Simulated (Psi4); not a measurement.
# GaCl (SMILES [Cl][Ga]) at 6 levels

Wanted: a comparison of 6 runs (HF/3-21G, HF/def2-SVP, HF-D3M(BJ)/cc-pVTZ, EDF1/STO-3G, B3LYP/6-31G*) of GaCl. 

Program for the calculation: Psi4 1.11.

**1. The structure to begin with**

GaCl: 2 atoms, total charge 0, spin state singlet. As SMILES, `[Cl][Ga]`. Geometry: a GFN2-xTB relaxation, a rough one for these elements and not checked as a minimum.

Bond lengths: Cl1–Ga2 2.169 Å.

**2. Energy and forces at HF/3-21G (run 1)**

Input file job.inp:

```
memory 1.6 GB

molecule molecule1 {
  Cl     0.000000     0.000000     0.000000
  Ga     0.000000     0.000000     2.168600
  units angstrom
  symmetry c1
  no_reorient
  no_com
}

set basis 3-21G
set puream true
set e_convergence 1e-09
set d_convergence 1e-08
set scf_type pk

gradient("scf")
```

Launch:

```bash
$ psi4 -n 1 job.inp job.out
```

job.out:

```text
[...]
  Running in c1 symmetry.
[...]
  Nuclear repulsion =  128.597431533288756
[...]
  Multiplicity = 1
[...]
  Nalpha       = 24
  Nbeta        = 24
[...]
    Number of basis functions: 35
[...]
   @RHF iter   1: -2370.88270076856361   -4.55508e+00   1.89137e-02 ADIIS/DIIS
[...]
   @RHF iter  10: -2371.19893601294325   -1.81899e-12   1.38984e-09 DIIS
[...]
    Orbital Energies [Eh]
    ---------------------
    Doubly Occupied:
       1A   -376.411142     2A   -104.069859     3A    -47.944362
       4A    -42.201215     5A    -42.201215     6A    -42.201018
       7A    -10.464963     8A     -7.927746     9A     -7.924961
      10A     -7.924961    11A     -6.350227    12A     -4.422591
      13A     -4.422591    14A     -4.421411    15A     -1.117957
      16A     -1.105339    17A     -1.105339    18A     -1.103453
      19A     -1.103453    20A     -1.050066    21A     -0.541562
      22A     -0.450639    23A     -0.450639    24A     -0.343626
[...]
  @RHF Final Energy: -2371.19893601294325
   => Energetics <=
    Nuclear Repulsion Energy =            128.5974315332887556
    One-Electron Energy =               -3565.0720709809056643
    Two-Electron Energy =                1065.2757034346739147
    Total Energy =                      -2371.1989360129427951
[...]
 Multipole Moments:
 ------------------------------------------------------------------------------------
     Multipole            Electronic (a.u.)      Nuclear  (a.u.)        Total (a.u.)
 ------------------------------------------------------------------------------------
 L = 1.  Multiply by 2.5417464519 to convert [e a0] to [Debye]
 Dipole X            :         -0.0000000            0.0000000           -0.0000000
 Dipole Y            :         -0.0000000            0.0000000           -0.0000000
 Dipole Z            :       -125.8735300          127.0398623            1.1663323
 Magnitude           :                                                    1.1663323
[...]
  -Total Gradient:
     Atom            X                  Y                   Z
    ------   -----------------  -----------------  -----------------
       1        0.000000000000     0.000000000000     0.038597033355
       2       -0.000000000000    -0.000000000000    -0.038597033344
[...]
```

Run time: 2.5 s. Hardware: 1 thread of Intel Xeon Platinum 8375C at 2.90GHz (Ice Lake), shared host; peak memory 0.2 GiB.

**3. Energy and gradient at HF/def2-SVP (run 2)**

Input file clga.json:

```json
{
 "schema_name": "qcschema_input",
 "schema_version": 1,
 "molecule": {
  "schema_name": "qcschema_molecule",
  "schema_version": 2,
  "symbols": ["Cl", "Ga"],
  "geometry": [0.0, 0.0, 0.0, 0.0, 0.0, 4.09806007],
  "molecular_charge": 0,
  "molecular_multiplicity": 1,
  "fix_symmetry": "c1",
  "fix_com": true,
  "fix_orientation": true
 },
 "driver": "gradient",
 "model": {
  "method": "hf",
  "basis": "def2-SVP"
 },
 "keywords": {
  "puream": true,
  "e_convergence": 1e-09,
  "d_convergence": 1e-08,
  "scf_type": "pk",
  "scf_properties": ["QUADRUPOLE", "WIBERG_LOWDIN_INDICES", "MULLIKEN_CHARGES"]
 }
}
```

Launch:

```bash
$ psi4 --qcschema clga.json -n 1 --memory 1600MB
```

stdout:

```text
[...]
  Running in c1 symmetry.
[...]
  Nuclear repulsion =  128.597431711146214
[...]
  Multiplicity = 1
[...]
  Nalpha       = 24
  Nbeta        = 24
[...]
    Number of basis functions: 50
[...]
   @RHF iter   1: -2381.13994663143103   -3.43896e+00   4.33390e-02 ADIIS/DIIS
[...]
   @RHF iter  11: -2382.42512477393029   -3.63798e-12   3.70001e-09 DIIS
[...]
  @RHF Final Energy: -2382.42512477393029
   => Energetics <=
    Nuclear Repulsion Energy =            128.5974317111462142
    One-Electron Energy =               -3576.7969909900816674
    Two-Electron Energy =                1065.7744345050050470
    Total Energy =                      -2382.4251247739302926
[...]
 Multipole Moments:
 ------------------------------------------------------------------------------------
     Multipole            Electronic (a.u.)      Nuclear  (a.u.)        Total (a.u.)
 ------------------------------------------------------------------------------------
 L = 1.  Multiply by 2.5417464519 to convert [e a0] to [Debye]
 Dipole X            :          0.0000000            0.0000000            0.0000000
 Dipole Y            :         -0.0000000            0.0000000           -0.0000000
 Dipole Z            :       -126.3327684          127.0398622            0.7070938
 Magnitude           :                                                    0.7070938
 L = 2.  Multiply by 1.3450342976 to convert [e a0^2] to [Debye ang]
 Quadrupole XX       :        -20.3601183            0.0000000          -20.3601183
 Quadrupole XY       :         -0.0000000            0.0000000           -0.0000000
[...]
  Mulliken Charges: (a.u.)
   Center  Symbol    Alpha    Beta     Spin     Total
       1    CL     8.70687  8.70687  0.00000 -0.41374
       2    GA    15.29313 15.29313  0.00000  0.41374
   Total alpha = 24.00000, Total beta = 24.00000, Total charge = -0.00000
  Wiberg Bond Indices using Orthogonal Lowdin Orbitals:
[...]
  -Total Gradient:
     Atom            X                  Y                   Z
    ------   -----------------  -----------------  -----------------
       1       -0.000000000000     0.000000000005     0.015651941440
       2        0.000000000000    -0.000000000005    -0.015651941160
[...]
```

The result, in JSON:

```text
{
 "driver": "gradient",
 "model": {
  "method": "hf",
  "basis": "def2-SVP"
 },
 "success": true,
 "return_result": [-7.226898185183246e-14, 4.80890752175396e-12, 0.015651941440014777, 7.226898185185624e-14, -4.808907521754711e-12, -0.015651941160453403],
 "properties": {
  "calcinfo_nbasis": 50,
  "calcinfo_nmo": 50,
  "calcinfo_nalpha": 24,
  "calcinfo_nbeta": 24,
  "calcinfo_natom": 2,
  "nuclear_repulsion_energy": 128.5974317111462,
  "return_energy": -2382.4251247739303,
  "return_gradient": [-7.226898185183246e-14, 4.80890752175396e-12, 0.015651941440014777, 7.226898185185624e-14, -4.808907521754711e-12, -0.015651941160453403],
  "scf_one_electron_energy": -3576.7969909900817,
  "scf_two_electron_energy": 1065.774434505005,
  "scf_dipole_moment": [2.8486790899707204e-12, -1.886998058713793e-10, 0.7070937740484737],
  "scf_total_energy": -2382.4251247739303,
  "scf_total_gradient": [-7.226898185183246e-14, 4.80890752175396e-12, 0.015651941440014777, 7.226898185185624e-14, -4.808907521754711e-12, -0.015651941160453403],
  "scf_iterations": 11
 }
}
```

Wall time 2.5 s (1 thread of Intel Xeon Platinum 8375C at 2.90GHz (Ice Lake), shared host); peak memory 0.21 GiB.

Runs 3 to 5 aren't shown in full; the table further down has their settings and results.

**4. The energy at B3LYP/6-31G(d) (Cartesian functions) (run 6)**

Input file job.in:

```
memory 1.6 GB

molecule mol {
  0 1
  Cl     0.00000000     0.00000000     0.00000000
  Ga     0.00000000     0.00000000     4.09806007
  units bohr
  symmetry c1
}

set {
  basis 6-31G*
  puream false
  e_convergence 1e-09
  d_convergence 1e-08
  scf_type pk
  dft_radial_points 99
  dft_spherical_points 590
}

E, wfn = energy("b3lyp", return_wfn=True)
oeprop(wfn, "MULLIKEN_CHARGES", "MAYER_INDICES", "DIPOLE", title="B3LYP")
print_variables()
```

Launch:

```bash
$ psi4 -i job.in -o job.out -n 1
```

job.out:

```text
[...]
  Running in c1 symmetry.
[...]
  Nuclear repulsion =  128.597431711146214
[...]
  Multiplicity = 1
[...]
  Nalpha       = 24
  Nbeta        = 24
[...]
    Number of basis functions: 54
[...]
   @RKS iter   1: -2382.84710567828461   -1.58318e+00   5.84991e-02 DIIS/ADIIS
[...]
   @RKS iter  12: -2384.89750529166758   -9.09495e-13   9.53557e-10 DIIS
[...]
    Orbital Energies [Eh]
    ---------------------
    Doubly Occupied:
       1A   -372.584844     2A   -101.517401     3A    -45.968334
       4A    -40.723849     5A    -40.723849     6A    -40.722107
       7A     -9.436144     8A     -7.195047     9A     -7.192512
      10A     -7.192512    11A     -5.532267    12A     -3.814454
      13A     -3.814454    14A     -3.809878    15A     -0.855967
      16A     -0.847026    17A     -0.847026    18A     -0.843804
      19A     -0.843804    20A     -0.783265    21A     -0.420037
      22A     -0.317842    23A     -0.317842    24A     -0.268273
[...]
  @RKS Final Energy: -2384.89750529166758
   => Energetics <=
    Nuclear Repulsion Energy =            128.5974317111462142
    One-Electron Energy =               -3575.2271706843393986
    Two-Electron Energy =                1144.8755515125412785
    DFT Exchange-Correlation Energy =     -83.1433178310156222
    Empirical Dispersion Energy =           0.0000000000000000
    VV10 Nonlocal Energy =                  0.0000000000000000
    Total Energy =                      -2384.8975052916675850
[...]
 Multipole Moments:
 ------------------------------------------------------------------------------------
     Multipole            Electronic (a.u.)      Nuclear  (a.u.)        Total (a.u.)
 ------------------------------------------------------------------------------------
 L = 1.  Multiply by 2.5417464519 to convert [e a0] to [Debye]
 Dipole X            :         -0.0000000            0.0000000           -0.0000000
 Dipole Y            :         -0.0000000            0.0000000           -0.0000000
 Dipole Z            :          4.2538796           -3.4592921            0.7945876
 Magnitude           :                                                    0.7945876
[...]
  Mulliken Charges: (a.u.)
   Center  Symbol    Alpha    Beta     Spin     Total
       1    CL     8.60818  8.60818  0.00000 -0.21636
       2    GA    15.39182 15.39182  0.00000  0.21636
   Total alpha = 24.00000, Total beta = 24.00000, Total charge = -0.00000
  Mayer Bond Indices:
[...]
```

It took 4.5 s on 1 thread of Intel Xeon Platinum 8375C at 2.90GHz (Ice Lake), shared host; peak memory 0.36 GiB.

**5. Overview of the runs**

```csv
run,level,task,integrals,integral approximation,energy (Eh),dipole moment (D),HOMO energy (eV),LUMO energy (eV),wall time
1,HF/3-21G,gradient,pk,none,-2371.198936,2.96,-9.35,0.78,2.5 s
2,HF/def2-SVP,gradient,pk,none,-2382.425125,1.80,-9.36,1.13,2.5 s
3,HF-D3M(BJ)/cc-pVTZ (density fitting),frequencies,df,program's default,-2382.940624,2.01,-9.45,0.95,40 s
4,EDF1/STO-3G (density fitting),polarizability,df,program's default,-2357.892801,3.70,-0.50,-0.02,13 s
5,B3LYP/6-31G* (spherical functions),gradient,pk,none,-2384.889487,2.01,-7.31,-1.87,6 s
6,B3LYP/6-31G* (Cartesian functions),energy,pk,none,-2384.897505,2.02,-7.30,-1.85,4.5 s
```

**6. Results**

| quantity | value |
| --- | --- |
| run 6: total energy | -2384.89751 Eh |
| run 6: dipole moment | 2.02 D |
| run 6: HOMO energy | -7.30 eV |
| run 6: LUMO energy | -1.85 eV |
| run 6: HOMO–LUMO gap | 5.45 eV |

What this shows: The dipole moment runs from 1.80 D (HF/def2-SVP) to 3.70 D (EDF1/STO-3G). The two ends differ in method and basis. The HOMO–LUMO gap runs from 0.48 eV (EDF1/STO-3G) to 10.50 eV (HF/def2-SVP). Totals of different functionals can't be ranked against each other. In run 4 the basis is minimal, so dipoles, gaps and forces are rough. All runs together took 69 s, the longest 40 s.
